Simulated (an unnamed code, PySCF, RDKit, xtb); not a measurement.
# LiSbHClO: a search for the lowest isomer, part 2 of 2

Only the formula LiSbHClO is given. Aim: find the structure of lowest free energy at 298.15 K, then its properties.

xtb, the unnamed code and PySCF; isolated molecules. Earlier steps stand in the parts before.

### 12 Density, orbitals and dipole (PBE0/def2-TZVPD)

File input.yaml:

```yaml
crystal:
  periodic: [false, false, false]
  atoms:
    - {symbol: Cl, position_ang: [0.671000, 0.820533, -0.801864]}
    - {symbol: Li, position_ang: [-1.302819, 1.752328, 0.071228]}
    - {symbol: O, position_ang: [-0.794196, 3.408065, 0.225259]}
    - {symbol: Sb, position_ang: [0.997254, 3.329340, -0.348819]}
    - {symbol: H, position_ang: [1.764476, 2.939536, 1.172851]}
basis:
  gaussian:
    orbitals: def2-TZVPD
hamiltonian:
  xc: {name: PBE0}
output: {forces: true, orbitals: {seedname: orbitals}}
```

Run with:

```
$ dft run input.yaml --threads 2 --pin off --max-ram 4350MiB --events-out events.jsonl --progress --plain --runs-dir runs
```

Log, cut to the lines that bear on the results:

```text
Warning: RAYON_NUM_THREADS=2 ignored (pool sized by the plan → 2); use --threads N
Functional definition: PBE0
  name "PBE0"
[...]
1191 factors; their error is unknown
[...]
mean field -21325.75507079 eV, -783.7070437355 hartree, gradient 1.6e-5 eV, S^2 0.000000; 0 other end points of the search recorded, 0 dependent functions left out
[...]
reference -21325.75511324 eV, -783.7070452954 hartree; 26, 26 occupied and 142, 142 virtual orbitals, 1191 factors
Total energy: -21325.75511324 eV, -783.7070452954 hartree
Atom 0 at     0.671000     0.820533    -0.801864 Å, force     0.038348     0.270565     0.055860 eV/Å
Atom 1 at    -1.302819     1.752328     0.071228 Å, force     0.013211    -0.036745    -0.012565 eV/Å
Atom 2 at    -0.794196     3.408065     0.225259 Å, force     0.371384     0.041042    -0.098493 eV/Å
Atom 3 at     0.997254     3.329340    -0.348819 Å, force    -0.373705    -0.286161     0.134273 eV/Å
Atom 4 at     1.764476     2.939536     1.172851 Å, force    -0.049238     0.011300    -0.079074 eV/Å
Dipole moment:    -0.305533    -0.163181     0.036320 e Å
```

Run time: 11 s. Hardware: 2 threads of Intel Xeon at 2.50GHz (Skylake/Cascade Lake), shared host.

### 13 Frequencies after a tight-binding relaxation (GFN2-xTB)

File start.xyz:

```xyz
5
c419b
Cl     0.671000     0.820533    -0.801864
Li    -1.302819     1.752328     0.071228
O     -0.794196     3.408065     0.225259
Sb     0.997254     3.329340    -0.348819
H      1.764476     2.939536     1.172851
```

Run with:

```
$ xtb start.xyz --gfn 2 --ohess tight
```

Log, cut to the lines that bear on the results:

```text
* xtb version 6.7.1
[...]
          :  # basis functions                  29          :
[...]
          :  # electrons                        20          :
[...]
          :  Hamiltonian                  GFN2-xTB          :
[...]
          :  net charge                          0          :
          :  unpaired electrons                  0          :
[...]
   *** convergence criteria satisfied after 14 iterations ***
[...]
   *** GEOMETRY OPTIMIZATION CONVERGED AFTER 10 ITERATIONS ***
[...]
   *** convergence criteria satisfied after 3 iterations ***
[...]
         ::                     SUMMARY                     ::
         :::::::::::::::::::::::::::::::::::::::::::::::::::::
         :: total energy             -11.735349969553 Eh    ::
         :: gradient norm              0.000097839025 Eh/a0 ::
         :: HOMO-LUMO gap              3.531646847519 eV    ::
         ::.................................................::
         :: SCC energy               -11.756662182161 Eh    ::
         :: -> isotropic ES            0.107207609964 Eh    ::
         :: -> anisotropic ES         -0.004525279014 Eh    ::
         :: -> anisotropic XC         -0.001548765615 Eh    ::
         :: -> dispersion             -0.003836640296 Eh    ::
         :: repulsion energy           0.021312212609 Eh    ::
         :: add. restraining           0.000000000000 Eh    ::
         :: total charge               0.000000000000 e     ::
         :::::::::::::::::::::::::::::::::::::::::::::::::::::
[...]
        10        2.0000           -0.3740294             -10.1779 (HOMO)
        11                         -0.2442438              -6.6462 (LUMO)
[...]
     #   Z          covCN         q      C6AA      α(0)
     1  17 Cl       1.489    -0.393   111.972    16.189
     2   3 Li       2.133     0.762    29.607    16.457
     3   8 O        1.451    -0.671    27.164     7.024
     4  51 Sb       3.285     0.455   352.811    35.758
     5   1 H        0.912    -0.152     7.803     4.369
[...]
          | TOTAL ENERGY              -11.735349969553 Eh   |
          | TOTAL ENTHALPY            -11.718379140445 Eh   |
          | TOTAL FREE ENERGY         -11.755311920775 Eh   |
          | GRADIENT NORM               0.000097840140 Eh/α |
[...]
```

### 14 Electronic excitations (TD-CAM-B3LYP/def2-SVPD)

An in-house driver calls PySCF's response routines at TD-CAM-B3LYP/def2-SVPD; it has no typed input.

Log:

```text
coarse grid: 27080 points
cycle   1  E = -782.0306671155  dE = -2.422e+01  |g| = 2.615e+00  |ddm| = 1.150e+01
cycle   2  E = -775.2240519814  dE =  6.807e+00  |g| = 4.442e+00  |ddm| = 1.087e+01
cycle   3  E = -782.9058205416  dE = -7.682e+00  |g| = 1.857e+00  |ddm| = 7.778e+00
cycle   4  E = -783.6434683827  dE = -7.376e-01  |g| = 1.933e-01  |ddm| = 1.639e+00
cycle   5  E = -783.6601549797  dE = -1.669e-02  |g| = 1.136e-01  |ddm| = 5.876e-01
cycle   6  E = -783.6629255742  dE = -2.771e-03  |g| = 6.300e-02  |ddm| = 1.282e-01
cycle   7  E = -783.6637435811  dE = -8.180e-04  |g| = 1.531e-02  |ddm| = 5.471e-02
cycle   8  E = -783.6638131320  dE = -6.955e-05  |g| = 2.729e-03  |ddm| = 2.192e-02
cycle   9  E = -783.6638152381  dE = -2.106e-06  |g| = 5.313e-04  |ddm| = 4.427e-03
final grid: 53224 points
cycle  10  E = -783.6637454813  dE = -1.747e-07  |g| = 3.461e-04  |ddm| = 1.876e-03
cycle  11  E = -783.6637455109  dE = -2.968e-08  |g| = 2.864e-04  |ddm| = 9.482e-04
cycle  12  E = -783.6637455339  dE = -2.293e-08  |g| = 4.522e-05  |ddm| = 3.683e-04
cycle  13  E = -783.6637455350  dE = -1.111e-09  |g| = 5.083e-05  |ddm| = 1.149e-04
cycle  14  E = -783.6637455358  dE = -8.542e-10  |g| = 1.236e-05  |ddm| = 8.777e-05
converged SCF energy = -783.6637455358

Static polarisability (au): isotropic 67.079, principal 58.887 65.880 76.469

Singlet excitations
state   eV       nm        f      main configurations
  1   3.6601    338.7   0.01692   H->L 0.96
  2   5.0219    246.9   0.01698   H->L+1 0.45, H->L+2 0.28, H-1->L 0.15
  3   5.1710    239.8   0.01286   H-2->L 0.88
  4   5.2506    236.1   0.04596   H-1->L 0.68, H->L+1 0.11
  5   5.7751    214.7   0.00406   H->L+2 0.32, H->L+1 0.29, H->L+3 0.14
  6   5.8005    213.7   0.02330   H-3->L 0.82
  7   6.0981    203.3   0.03055   H-1->L+1 0.73, H-1->L+2 0.15
  8   6.1739    200.8   0.10992   H->L+3 0.64, H->L+2 0.22

Triplet excitations (Tamm-Dancoff, eV): 3.0405 4.3738 4.4844
```

The roots found:

```
excited state  energy (eV)  strength
            1        3.660    0.0169
            2        5.022    0.0170
            3        5.171    0.0129
            4        5.251    0.0460
            5        5.775    0.0041
            6        5.801    0.0233
            7        6.098    0.0306
            8        6.174    0.1099
```

### 15 The cation at the same geometry (PBE0/def2-TZVPD)

Edit input.yaml of step 12 so:

```diff
@@ -9,6 +9,5 @@
 basis:
-  gaussian:
-    orbitals: def2-TZVPD
-hamiltonian:
-  xc: {name: PBE0}
-output: {forces: true, orbitals: {seedname: orbitals}}
+  gaussian: {orbitals: def2-TZVPD}
+total_charge: 1
+magnetization: {spin_polarized: true, initial_magnetization: 1}
+hamiltonian: {xc: pbe0}
```

Run with:

```
$ dft run input.yaml --threads 2 --pin off --max-ram 4350MiB --events-out events.jsonl --progress --plain --runs-dir runs
```

Log:

```text
Warning: RAYON_NUM_THREADS=2 ignored (pool sized by the plan → 2); use --threads N
[... 2 set-up lines as earlier in the session ...]
  parameter a = 0.25
  parameter kappa = 0.804
  parameter beta = 0.06672455060314922
  exchange = (1 - a)*pbe_x(kappa = kappa, mu = beta*pi^2/3) + a*exact_x
  correlation = pbe_c(beta = beta)
1191 factors; their error is unknown
mean field evaluation 1: about -21294.3198 eV, gradient 7.6e1 eV
mean field evaluation 2: about -21082.0923 eV, gradient 1.6e2 eV
mean field evaluation 4: about -21312.8810 eV, gradient 2.7e1 eV
mean field evaluation 8: about -21316.7657 eV, gradient 2.8e0 eV
mean field evaluation 16: about -21316.9994 eV, gradient 1.4e-2 eV
mean field evaluation 32: about -21316.7984 eV, gradient 1.4e0 eV
mean field -21316.99938585 eV, -783.3852782489 hartree, gradient 1.6e-5 eV, S^2 0.765739; 4 other end points of the search recorded, 0 dependent functions left out
reference -21316.99943416 eV, -783.3852800240 hartree; 26, 25 occupied and 142, 143 virtual orbitals, 1191 factors
Total energy: -21316.99943416 eV, -783.3852800240 hartree
```

Wall time 22 s (2 threads of Intel Xeon at 2.50GHz (Skylake/Cascade Lake), shared host); peak memory 0.53 GiB.

Difference from the parent: 8.76 eV.

### 16 The anion at the same geometry (PBE0/def2-TZVPD)

File input.yaml:

```yaml
crystal:
  periodic: [false, false, false]
  atoms:
    - symbol: Cl
      position_ang: [0.671000, 0.820533, -0.801864]
    - symbol: Li
      position_ang: [-1.302819, 1.752328, 0.071228]
    - symbol: O
      position_ang: [-0.794196, 3.408065, 0.225259]
    - symbol: Sb
      position_ang: [0.997254, 3.329340, -0.348819]
    - symbol: H
      position_ang: [1.764476, 2.939536, 1.172851]
basis:
  gaussian:
    orbitals: def2-TZVPD
total_charge: -1
magnetization:
  spin_polarized: true
  initial_magnetization: 1
hamiltonian:
  xc: pbe0
scf:
  lower_state_search: off
```

Run with:

```
$ dft run input.yaml --threads 2 --pin off --max-ram 4350MiB --events-out events.jsonl --progress --plain --runs-dir runs
```

Log, cut to the lines that bear on the results:

```text
Warning: RAYON_NUM_THREADS=2 ignored (pool sized by the plan → 2); use --threads N
[... 2 set-up lines as earlier in the session ...]
[...]
1191 factors; their error is unknown
[...]
mean field -21326.04570856 eV, -783.7177244766 hartree, gradient 2.9e-6 eV, S^2 0.753069; 0 other end points of the search recorded, 0 dependent functions left out
reference -21326.04574923 eV, -783.7177259714 hartree; 27, 26 occupied and 141, 142 virtual orbitals, 1191 factors
Total energy: -21326.04574923 eV, -783.7177259714 hartree
Checks for a lower state left out: stability, starts, cluster_reference, orbital_swaps, neighbouring_geometries, increment
```

It took 10 s on 2 threads of Intel Xeon at 2.50GHz (Skylake/Cascade Lake), shared host.

Parent less the species with the added electron: 0.29 eV.

### 17 The triplet at the same geometry (PBE0/def2-TZVPD)

File input.yaml:

```yaml
crystal:
  periodic: [false, false, false]
  atoms:
    - {symbol: Cl, position_ang: [0.671000, 0.820533, -0.801864]}
    - {symbol: Li, position_ang: [-1.302819, 1.752328, 0.071228]}
    - {symbol: O, position_ang: [-0.794196, 3.408065, 0.225259]}
    - {symbol: Sb, position_ang: [0.997254, 3.329340, -0.348819]}
    - {symbol: H, position_ang: [1.764476, 2.939536, 1.172851]}
basis:
  gaussian: {orbitals: def2-TZVPD}
magnetization: {spin_polarized: true, initial_magnetization: 2}
hamiltonian: {xc: pbe0}
```

Run with:

```
$ dft run input.yaml --threads 2 --pin off --max-ram 4350MiB --events-out events.jsonl --progress --plain --runs-dir runs
```

Log, cut to the lines that bear on the results:

```text
Warning: RAYON_NUM_THREADS=2 ignored (pool sized by the plan → 2); use --threads N
[... 7 set-up lines as earlier in the session ...]
1191 factors; their error is unknown
mean field evaluation 1: about -21312.1975 eV, gradient 5.2e1 eV
mean field evaluation 2: about -21155.2255 eV, gradient 1.4e2 eV
mean field evaluation 4: about -21321.2195 eV, gradient 1.6e1 eV
mean field evaluation 8: about -21322.5561 eV, gradient 1.2e0 eV
mean field evaluation 16: about -21322.7567 eV, gradient 3.2e-3 eV
mean field evaluation 32: about -21321.9573 eV, gradient 6.5e0 eV
mean field -21322.75673899 eV, -783.5968570743 hartree, gradient 5.0e-5 eV, S^2 2.013331; 4 other end points of the search recorded, 0 dependent functions left out
reference -21322.75678488 eV, -783.5968587606 hartree; 27, 25 occupied and 141, 143 virtual orbitals, 1191 factors
Total energy: -21322.75678488 eV, -783.5968587606 hartree
```

Wall time 21 s (2 threads of Intel Xeon at 2.50GHz (Skylake/Cascade Lake), shared host); peak memory 0.52 GiB.

It lies 3.00 eV above the singlet.

### 18 Stability of the closed-shell solution (PBE0/def2-SVP)

File calc.py:

```python
from pyscf import gto, dft

system = gto.Mole()
system.atom = '''
Cl       0.671000       0.820533      -0.801864
Li      -1.302819       1.752328       0.071228
O       -0.794196       3.408065       0.225259
Sb       0.997254       3.329340      -0.348819
H        1.764476       2.939536       1.172851
'''
system.max_memory = 3100
system.charge = 0
system.ecp = {'Sb': 'def2-svp'}
system.spin = 0
system.basis = 'def2-svp'
system.verbose = 3
system.build()

myscf = dft.RKS(system)
myscf.xc = 'pbe0'
myscf = myscf.density_fit(auxbasis='def2-universal-jkfit')
myscf.grids.level = 3
myscf.max_cycle = 100
myscf.kernel()
if not myscf.converged:
    myscf = myscf.newton().run(myscf.mo_coeff, myscf.mo_occ)

etot = myscf.e_tot
print('E = %.10f Eh' % etot)
mo_i, mo_e, stable_i, stable_e = myscf.stability(internal=True, external=True, return_status=True)
print('stable: internal', stable_i, 'external', stable_e)
```

Run with:

```
$ OMP_NUM_THREADS=2 python calc.py
```

Log:

```text
converged SCF energy = -783.430824524215
E = -783.4308245242 Eh
<class 'pyscf.df.df_jk.DFRKS'> wavefunction is stable in the internal stability analysis
<class 'pyscf.df.df_jk.DFRKS'> wavefunction is stable in the real -> complex stability analysis
<class 'pyscf.df.df_jk.DFRKS'> wavefunction is stable in the RHF/RKS -> UHF/UKS stability analysis
stable: internal True external True
```

### 19 What came out

This closing draws on all 2 parts.

| quantity | value |
| --- | --- |
| lowest structure found | [O]1[Li]2[Cl][SbH]12 ‡, singlet, C1 |
| next finalist | [OH]1[Li]2[Cl][Sb]12 ‡, singlet, 5.1 kcal/mol higher in G |
| share at equilibrium, among the finalists | 100.0 % |
| funnel | 21 starts, 7 minima at GFN2-xTB, 7 screening runs, 3 relaxed, 3 ranked |
| harmonic wavenumbers, lowest and highest (B3LYP-D4/def2-TZVP) | 171 and 1801 cm⁻¹ |
| rotational constants, same geometry | 0.2051, 0.08477, 0.06128 cm⁻¹ |
| dipole moment (PBE0/def2-TZVPD) | 1.67 D |
| HOMO energy (PBE0/def2-TZVPD) | -6.78 eV |
| LUMO energy (PBE0/def2-TZVPD) | -1.82 eV |
| HOMO–LUMO gap (PBE0/def2-TZVPD) | 4.96 eV |
| lowest excitation (TD-CAM-B3LYP/def2-SVPD) | 3.66 eV (f = 0.017) |
| strongest of the states computed, same level | 6.17 eV (f = 0.110) |
| lowest triplet excitation, same level, Tamm-Dancoff | 3.04 eV |
| vertical ionisation energy | 8.76 eV |
| vertical electron affinity | 0.29 eV |
| vertical triplet less singlet | +3.00 eV |

In words: `[O]1[Li]2[Cl][SbH]12` ‡ comes out lowest. The margin of 5.1 kcal/mol over the next finalist is beyond the usual error of the last level; it says nothing of structures that weren't ranked. B3LYP-D4/def2-TZVP and MP2/def2-TZVPP already put its bonding pattern lowest among the structures in one piece; HF/def2-TZVPP favours the triplet [Cl][Li]1[OH][Sb]1 ‡. Spin-orbit coupling, which matters for elements this heavy, is left out. The search is not exhaustive (a finite list of starts, one conformer a finalist), so a lower isomer can't be ruled out. Bonds to the alkali or alkaline-earth atom are largely ionic, and its place along soft bends is ill-defined.

‡ marks the bonded skeleton alone, with all bonds drawn single: no Lewis structure was assigned that passes a check against the bond lengths.
